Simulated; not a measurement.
# LiTi: one candidate of a structure search, part 2 of 4

Aim: relax a trial structure of LiTi and see where it ends.

DFT PBE, scalar-relativistic, plane waves, PAW. The steps go on from the part before.

## (5) Relaxation on the finer mesh

The end of the coarse run is made exact in the group found at a tolerance of 0.06 Å and reduced to its primitive cell.

Input file input.yaml:

```yaml
crystal:
  lattice:
    - [0.0, 2.8028647239, 2.8028647239]
    - [2.8028647239, 0.0, 2.8028647239]
    - [2.8028647239, 2.8028647239, 0.0]
  atoms:
    - { symbol: Li, position: [0.25, 0.25, 0.25], spin: 0.2 }
    - { symbol: Ti, position: [0.0, 0.0, 0.0], spin: 1.62 }
basis:
  ecutwfc: 420
kpoints:
  mp_grid: { grid: [18, 18, 18] }
hamiltonian:
  xc: pbe
scf:
  occupations: { method: gaussian, width: 0.1 }
output:
  forces: true
  stress: true
  eigenvalues: true
  populations: true
  write_density: true
  write_potential: true
  elf: true
  volumetric_format: npy
magnetization:
  spin_polarized: true
relax:
  adjacent_minimum: "off"
  f_tol: 0.01
  max_steps: 80
  cell: { stress_tol: 0.05 }
```

On the command line:

```
$ dft run input.yaml --threads 1 --pin off --max-ram 2560MiB --backend cpu --events-out ev --progress --plain --runs-dir out
```

What it wrote:

```text
Warning: RAYON_NUM_THREADS=1 ignored (pool sized by the plan → 1); use --threads N
Engine: dft, aarch64-unknown-linux-gnu
Pseudopotentials: kind: paw
Pseudopotential: Li, paw, valence charge 3, recommended cutoff 420 eV (normal), Li.paw
Pseudopotential: Ti, paw, valence charge 12, recommended cutoff 420 eV (normal), Ti.paw
Functional definition: PBE
  parameter kappa = 0.804
  parameter beta = 0.06672455060314922
  exchange = pbe_x(kappa = kappa, mu = beta*pi^2/3)
  correlation = pbe_c(beta = beta)
Crystal: 2 atoms, lattice volume = 44.039 Å³
Basis set: ecut = 420 eV, 869 PW (Γ), exchange–correlation on 54×54×54 points (8 copies of the dense FFT grid, shifted against one another)
Bands: 13, of which v1, the nominal top of the filled ones, is band 8 counted from 1 (7 counted from 0)
Symmetry: 24 space group operations
Space group: F-43m (ITA 216), of the structure as read, at distance tolerance 3.5e-5 Å
Magnetic group: BNS 216.74 (UNI 1576), of the structure as read, at distance tolerance 3.5e-5 Å
k-points: 195 of 5832 (time reversal used)
Non-local potential: Li, projectors of the file, l = 0: 3, l = 1: 2, l = 2: 1
Non-local potential: Ti, projectors of the file, l = 0: 3, l = 1: 2, l = 2: 3, l = 3: 1
PAW form: soft (Blöchl's): semilocal exchange-correlation on the pseudo side does not see the compensation charge
PAW one-centre angular grid: Li, 110 points (default); XC on 64 Gauss nodes
PAW one-centre angular grid: Ti, 590 points (default); XC on 64 Gauss nodes
Initial density: superposition of atomic densities (chi_scale 0.1, normalization cell)
Starting moments: Σ|m| = 1.82 μB on 2 of 2 sites
Initial wavefunctions: pseudopotential atomic-orbital guess
Functional: x = pbe(κ = 0.804, μ = 0.2195149727645171), c = pbe(β = 0.06672455060314922)
iter 1 solved again at ethr=9.28e-4 eV; its pass at ethr=3.10e-3 eV (dr2=1.39e-1 eV) is discarded
SCF iter   1: F=—  HF=-2700.630265 eV  |F-HF|=—  |Δ(HF+E_count)|=         —  Δρ=1.63e-2 (↑1.63e-2 ↓5.90e-3)  dr2=1.40e-1  dr2_m=2.99e-2  M=2.039 μB ∫|m|=2.039 μB  β_m=0.30  ethr=9.28e-4  ⟨swp⟩=1.0  Hψ=31915  notcnv=0
Mixer restart at iter 1: flushing history
preconditioner: auto → Kerker (q_TF=auto, 2.280 Å⁻¹)  [metal: Δε(μ)=0.001 eV  Ē_g=3.280 eV  σ=0.100 eV  W_gap=0.01  n_scr=14 (ndim 8)  ℏωp=12.5 eV  f_vac=0.000  D(μ)=2.22/eV (n_scr^D=14)]
spin=Collinear: Kerker preconditioning applied to the charge; magnetization (m = ρ↑ − ρ↓) channel mixes plain (no charge-response kernel on spin).
SCF iter   2: F=—  HF=-2700.609582 eV  |F-HF|=—  |Δ(HF+E_count)|=         —  Δρ=1.24e-2 (↑1.24e-2 ↓6.69e-3)  dr2=3.23e-2  dr2_m=2.75e-2  M=2.219 μB ∫|m|=2.219 μB  β_m=0.30  ethr=9.28e-4  ⟨swp⟩=2.1  Hψ=7321  notcnv=0
Mixer restart at iter 2: flushing history
SCF iter   3: F=—  HF=-2700.659653 eV  |F-HF|=—  |Δ(HF+E_count)|=   5.01e-2  Δρ=1.19e-2 (↑1.19e-2 ↓5.75e-3)  dr2=2.06e-2  dr2_m=2.56e-2  M=2.297 μB ∫|m|=2.298 μB  β_m=0.65  ethr=2.15e-4  ⟨swp⟩=1.2  Hψ=5166  notcnv=0
SCF iter   4: F=—  HF=-2700.761272 eV  |F-HF|=—  |Δ(HF+E_count)|=   1.02e-1  Δρ=9.44e-3 (↑9.44e-3 ↓3.51e-3)  dr2=2.06e-2  dr2_m=1.42e-2  M=2.419 μB ∫|m|=2.421 μB  β_m=0.74  ethr=1.37e-4  ⟨swp⟩=3.0  Hψ=9745  notcnv=0
SCF iter   5: F=—  HF=-2700.808889 eV  |F-HF|=—  |Δ(HF+E_count)|=   4.76e-2  Δρ=1.67e-3 (↑1.67e-3 ↓7.29e-4)  dr2=1.66e-3  dr2_m=3.24e-4  M=2.525 μB ∫|m|=2.529 μB  β_m=0.89  ethr=1.37e-4  ⟨swp⟩=2.0  Hψ=9378  notcnv=0
SCF iter   6: F=—  HF=-2700.809302 eV  |F-HF|=—  |Δ(HF+E_count)|=   4.13e-4  Δρ=1.25e-3 (↑1.25e-3 ↓2.86e-4)  dr2=7.56e-4  dr2_m=1.81e-4  M=2.534 μB ∫|m|=2.539 μB  β_m=0.95  ethr=1.10e-5  ⟨swp⟩=2.7  Hψ=8804  notcnv=0
SCF iter   7: F=—  HF=-2700.809428 eV  |F-HF|=—  |Δ(HF+E_count)|=   1.26e-4  Δρ=1.38e-4 (↑1.38e-4 ↓1.09e-4)  dr2=3.20e-5  dr2_m=2.12e-6  M=2.538 μB ∫|m|=2.543 μB  β_m=0.97  ethr=5.04e-6  ⟨swp⟩=2.4  Hψ=6764  notcnv=0
SCF iter   8: F=—  HF=-2700.809427 eV  |F-HF|=—  |Δ(HF+E_count)|=   1.23e-6  Δρ=3.59e-5 (↑2.45e-5 ↓3.59e-5)  dr2=2.67e-6  dr2_m=6.97e-8  M=2.538 μB ∫|m|=2.543 μB  β_m=0.99  ethr=2.13e-7  ⟨swp⟩=2.0  Hψ=6094  notcnv=0
SCF iter   9: F=—  HF=-2700.809427 eV  |F-HF|=—  |Δ(HF+E_count)|=   5.60e-7  Δρ=1.42e-5 (↑1.42e-5 ↓8.93e-6)  dr2=6.22e-8  dr2_m=3.99e-8  M=2.538 μB ∫|m|=2.543 μB  β_m=0.98  ethr=1.78e-8  ⟨swp⟩=2.0  Hψ=6072  notcnv=0
SCF iter  10: F=—  HF=-2700.809427 eV  |F-HF|=—  |Δ(HF+E_count)|=   8.43e-8  Δρ=1.76e-6 (↑1.20e-6 ↓1.76e-6)  dr2=3.15e-9  dr2_m=2.97e-10  M=2.538 μB ∫|m|=2.543 μB  β_m=0.99  ethr=4.15e-10  ⟨swp⟩=2.0  Hψ=7690  notcnv=0
SCF iter  11: F=-2700.809427 eV  HF=-2700.809427 eV  |F-HF|=1.74e-10  |Δ(HF+E_count)|=   5.52e-9  Δρ=6.36e-7 (↑6.36e-7 ↓4.87e-7)  dr2=6.67e-10  dr2_m=2.93e-11  M=2.538 μB ∫|m|=2.543 μB  ethr=2.10e-11  ⟨swp⟩=3.9  Hψ=20905  notcnv=0
the search or the solves at the SCF's close seem to have found levels that the self-consistency loop had missed (the run counts 1). By its estimate they hold under 1e-12 electrons; where the run keeps them, the occupations were computed again with them
SCF 1 converged in 11 iterations: F = -2700.809427 eV  dr2 = 6.67e-10
relax step   1: F+E_penalty+E_count = -2700.80942744 eV  Δ(F+E_penalty+E_count) = +0.000e0 eV  max|allowed force component| = 7.575e-17 eV/Å  Δτ_max = 0.0000 Å  P = +1.652 GPa  Ω = 44.039 Å³  (11 SCF iters, dr2 threshold 1.00e-7 eV, accepted)
[... 15 lines left out ...]
relax step   2: F+E_penalty+E_count = -2700.82242710 eV  Δ(F+E_penalty+E_count) = -1.300e-2 eV  max|allowed force component| = 6.939e-17 eV/Å  Δτ_max = 0.0000 Å  P = +0.898 GPa  Ω = 45.700 Å³  energy of the carried Pulay correction = -1.136e-4 eV  (7 SCF iters, dr2 threshold 2.00e-7 eV, accepted)
[... 15 lines left out ...]
relax step   3: F+E_penalty+E_count = -2700.82869405 eV  Δ(F+E_penalty+E_count) = -6.267e-3 eV  max|allowed force component| = 4.452e-17 eV/Å  Δτ_max = 0.0000 Å  P = +0.086 GPa  Ω = 47.848 Å³  energy of the carried Pulay correction = -2.545e-4 eV  (9 SCF iters, dr2 threshold 2.00e-7 eV, accepted)
[... 11 lines left out ...]
relax step   4: F+E_penalty+E_count = -2700.82874691 eV  Δ(F+E_penalty+E_count) = -5.286e-5 eV  max|allowed force component| = 5.435e-17 eV/Å  Δτ_max = 0.0000 Å  P = +0.005 GPa  Ω = 48.088 Å³  energy of the carried Pulay correction = -2.698e-4 eV  (6 SCF iters, dr2 threshold 1.85e-8 eV, accepted)
[... 14 lines left out ...]
relax step   5: F+E_penalty+E_count = -2700.82903034 eV  Δ(F+E_penalty+E_count) = -2.834e-4 eV  max|allowed force component| = 5.493e-17 eV/Å  Δτ_max = 0.0000 Å  P = +0.011 GPa  Ω = 48.088 Å³  stress off target by 1.15e-2 GPa  SCF on the basis re-selected at this cell (its energy is not comparable with the rows above)  (10 SCF iters)
basis re-selected at this cell: Δ(F+E_penalty+E_count) = -2.834e-4 eV, ΔP = +0.006 GPa vs the last step (what re-selecting the basis moved, of the pressure what is left beyond the Pulay correction that the steps carried, after the strain that the cell walked since its last selection, with what the two solves' SCF thresholds leave and, on support functions, any second-order correction that the steps lacked; it is no measure of the basis error at this ecutwfc). The dense FFT grid was sized anew with the basis: this SCF ran on 30×30×30 points, the steps before it on 27×27×27, so part of this shift can come from that change (see relax.cell in the input reference). This SCF's stress stands 1.15e-2 GPa from its target on what of the cell is left free (relax.cell.stress_tol is 5.00e-2 GPa) and its largest allowed force component is 5.49e-17 eV/Å (relax.f_tol is 1.00e-2 eV/Å): within both
SCF converged after 10 iterations
Magnetization: 2.6201 μB (8.8100 up, 6.1900 down)
Absolute magnetization: 2.6248 μB (∫|ρ↑−ρ↓|, with the PAW one-centre terms)
Spin contamination: 0.0101 ħ² per cell (⟨S²⟩ above its minimum at these occupations)
Per-site moments (μB) at R_I (Å): [(0.19980614750630618, 1.0310723554424683), (1.6038300067688487, 1.0310723554424683)]
Free energy (F): -2700.829030 eV
Harris-Foulkes:  -2700.829030 eV  (|F-HF|=4.09e-12)
Internal energy: -2700.819379 eV  (E = F + TS)
E sigma→0 (E₀):  -2700.824205 eV
Entropy (-TS):   -0.009651 eV (-4.826 meV/atom)
Fermi energy:    4.643856 eV
--- Per-component energies (eV) ---
  E_band       = -342.678611
  E_kinetic    = 292.213344
  E_local      = -1404.136866  (includes V_loc(G=0)·N_el)
  E_nonlocal   = -19.481217
  E_hartree    = 553.565188
  E_xc         = -104.940819
  E_vxc        = -131.394451  (∫ρ·V_xc dr)
  E_paw        = -1071.089734  (= ΣΔE_a)
  E_vpaw       = -187.010004  (= ΣTr[D̂ρ^β])
  E_aug_tail   = 0.000120  (compensation charges beyond the density's cutoff)
  E_ewald      = -946.949394
  E_smearing   = -0.009651  (= −TS)
  E_closure    = 0.000000  (closes the sum)
  Σ components = -2700.829030   (vs F -2700.829030, Δ=0.00e0)
--- Forces (eV/Å), atoms counted from 1 ---
  atom   1  Li     0.00000000    -0.00000000    -0.00000000
  atom   2  Ti     0.00000000    -0.00000000    -0.00000000
  max |Σ_I F_I| component: 1.58e-16 eV/Å
--- Stress (GPa, compression-positive) ---
        0.011471      -0.000000      -0.000000
       -0.000000       0.011471      -0.000000
       -0.000000      -0.000000       0.011471
  P = ⅓ Tr σ = 0.0115 GPa (0.115 kbar)
--- Band table (eV; the first three rows and the last of 390) ---
  k-point 0 ↑: bands = ["-53.1245", "-41.9264", "-29.4238", "-29.4238", "-29.4238", "0.0897", "3.8434", "3.8434", "3.8434", "5.1704", "5.1704", "12.8572", "12.8572"]
  k-point 1 ↑: bands = ["-53.1244", "-41.9264", "-29.4242", "-29.4239", "-29.4239", "0.1290", "3.8390", "3.8562", "3.8562", "5.1637", "5.1637", "12.0305", "12.5347"]
  k-point 2 ↑: bands = ["-53.1243", "-41.9265", "-29.4255", "-29.4242", "-29.4242", "0.2465", "3.8258", "3.8922", "3.8922", "5.1465", "5.1465", "10.9843", "12.1312"]
  k-point 194 ↓: bands = ["-51.4715", "-41.7715", "-27.7835", "-27.7795", "-27.7788", "4.0926", "5.2360", "5.4143", "5.5604", "6.9490", "7.0394", "7.1511", "8.3520"]
--- Relaxed structure (4 steps of the walk, 4 accepted, 1 SCFs on fresh bases) ---
  F+E_penalty+E_count = -2700.82903034 eV   max|allowed force component| = 5.493e-17 eV/Å   (the final SCF, on the basis selected at the relaxed cell)
  cell:  # Å, volume = 48.0877 Å³
    - [1.1581130255775145e-33, 2.886254070151227, 2.886254070151227]
    - [2.886254070151227, -6.8841981444225035e-34, 2.886254070151227]
    - [2.886254070151227, 2.886254070151227, 1.219061492860102e-35]
  atoms:
    - { symbol: Li, position: [0.25, 0.25, 0.25] }
    - { symbol: Ti, position: [6.069640475459331e-34, -8.989939194784103e-34, 5.325250605827525e-34] }
--- Löwdin populations: 2 sites ---
  site symbol       q [e]    m [muB]
     0     Li      2.8286     0.1042
     1     Ti     11.8697     2.4075
  spilling = 0.020109 (of n_electrons = 15.000000)
```

Run time: 2 min. Hardware: 1 thread of Arm Neoverse V2, shared host; peak memory 0.57 GiB.

The steps of the relaxation:

| step | energy from step 1 (eV/cell) | largest force component (eV/Å) | pressure (GPa) | volume (Å³) |
| --- | --- | --- | --- | --- |
| 1 | 0.0000 | 0.0000 | 1.65 | 44.04 |
| 2 | -0.0130 | 0.0000 | 0.90 | 45.70 |
| 3 | -0.0193 | 0.0000 | 0.09 | 47.85 |
| 4 | -0.0193 | 0.0000 | 0.01 | 48.09 |
| 5 | -0.0196 | 0.0000 | 0.01 | 48.09 |

Step 1 is the start. Step 5 repeats the geometry before it on a plane-wave basis chosen anew for that cell, so its energy need not be comparable with the rows above.

Lengths and angles in the start's conventional setting:

|  | before | after | change |
| --- | --- | --- | --- |
| a (Å) | 5.606 | 5.773 | +3.0 % |
| b (Å) | 5.606 | 5.773 | +3.0 % |
| c (Å) | 5.606 | 5.773 | +3.0 % |
| volume (Å³/atom) | 22.02 | 24.04 | +9.2 % |
| shortest distance (Å) | 2.427 | 2.500 | +3.0 % |
| space group (0.01 Å) | F-43m | F-43m | same |

Forces and stress were held to the start's 24 operations: a distortion of lower symmetry was not tested.

Site by site:

```tsv
atom	moment in the atom's sphere (μB)	Löwdin electrons
Li1	0.20	2.83
Ti2	1.60	11.87
```

The Löwdin counts miss 0.30 of the 15 electrons, which the atomic orbitals do not span, so they are no charges.

The maps below are laid out on this run's own conventional cell (a, b, c = 5.773, 5.773, 5.773 Å).

Density in a lattice plane of the grid's cell (edges 5.77 and 5.77 Å, at 0.000 of the third edge), which holds Ti.

Ten even steps from '0' (0.04 e/Å³) to '9' (10.34 e/Å³):
```
874100000000000000000147
321000000000000000000012
000000000000000000000000
000000000000000000000000
000000000000000000000000
000000000000000000000000
000000000000000000000000
000000000012321000000000
000000000147874100000000
000000000158985100000000
000000000147874100000000
000000000012321000000000
000000000000000000000000
000000000000000000000000
000000000000000000000000
000000000000000000000000
000000000000000000000000
321000000000000000000012
874100000000000000000147
985100000000000000000158
```
Columns run along the first of these edges and rows up along the second, over one cell in 24 and 20 even steps from the bottom left corner. Atoms in the plane (fractional): Ti at (0.00, 0.00), Ti at (0.50, 0.50).

ELF in the same plane.

Ten even steps from ' ' (0.00) to '@' (0.61):
```
==##@@##....::==******************==::..::##@@##
@@@@@@++::::==**######******######**==::::++@@@@
====--::--==**%%%%####******####%%%%**==--::--==
    ..--++##%%@@%%##**++==++**##%%@@%%##++--..  
..::--++##%%@@%%##++--::..::--++##%%@@%%##++--::
==++**##%%@@%%##++--....    ..--++##%%@@%%##**++
****####%%%%**==--::--======--::--==**%%%%####**
****######**==::::++@@@@@@@@@@++::::==**######**
**********==::....##@@##==##@@##::..::==********
********++==..  ..**%%::  ::%%**..  ..==++******
**********==::..::##@@##==##@@##....::==********
****######**==::::++@@@@@@@@@@++::::==**######**
****####%%%%**==--::--======--::--==**%%%%####**
==++**##%%@@%%##++--..      ..--++##%%@@%%##**++
..::--++##%%@@%%##++--::..::--++##%%@@%%##++--::
    ..--++##%%@@%%##**++==++**##%%@@%%##++--....
====--::--==**%%%%####******####%%%%**==--::--==
@@@@@@++::::==**######******######**==::::++@@@@
==##@@##::..::==******************==::....##@@##
  ::%%**..  ..==++**************++==..  ..**%%::
```
Columns run along the first of these edges and rows up along the second, over one cell in 24 and 20 even steps from the bottom left corner. Atoms in the plane (fractional): Ti at (0.00, 0.00), Ti at (0.50, 0.50).

Both are smooth fields of the valence electrons: close to the nuclei they are not physical.

Spin density (up less down) in a lattice plane of the grid's cell (edges 5.77 and 5.77 Å, at 0.000 of the third edge), which holds Ti.

Values in e/Å³, 12 rows by 12 columns:
```
0.53 0.40 0.07 0.02 0.01 0.00 0.00 0.00 0.01 0.02 0.07 0.40
0.03 0.07 0.05 0.03 0.01 0.01 0.00 0.01 0.01 0.03 0.05 0.07
0.01 0.02 0.03 0.03 0.03 0.02 0.01 0.02 0.03 0.03 0.03 0.02
0.00 0.01 0.01 0.03 0.05 0.07 0.03 0.07 0.05 0.03 0.01 0.01
0.00 0.00 0.01 0.02 0.07 0.40 0.53 0.40 0.07 0.02 0.01 0.00
0.00 0.00 0.00 0.01 0.03 0.53 1.57 0.53 0.03 0.01 0.00 0.00
0.00 0.00 0.01 0.02 0.07 0.40 0.53 0.40 0.07 0.02 0.01 0.00
0.00 0.01 0.01 0.03 0.05 0.07 0.03 0.07 0.05 0.03 0.01 0.01
0.01 0.02 0.03 0.03 0.03 0.02 0.01 0.02 0.03 0.03 0.03 0.02
0.03 0.07 0.05 0.03 0.01 0.01 0.00 0.01 0.01 0.03 0.05 0.07
0.53 0.40 0.07 0.02 0.01 0.00 0.00 0.00 0.01 0.02 0.07 0.40
1.57 0.53 0.03 0.01 0.00 0.00 0.00 0.00 0.00 0.01 0.03 0.53
```
Columns run along the first of these edges and rows up along the second, over one cell in 12 and 12 even steps from the bottom left corner. Atoms in the plane (fractional): Ti at (0.00, 0.00), Ti at (0.50, 0.50).

Outside the cores ELF peaks at 0.57 beside Li, off the lines to its neighbours, 1.4 Å from Li.

[end of part 2 of 4]
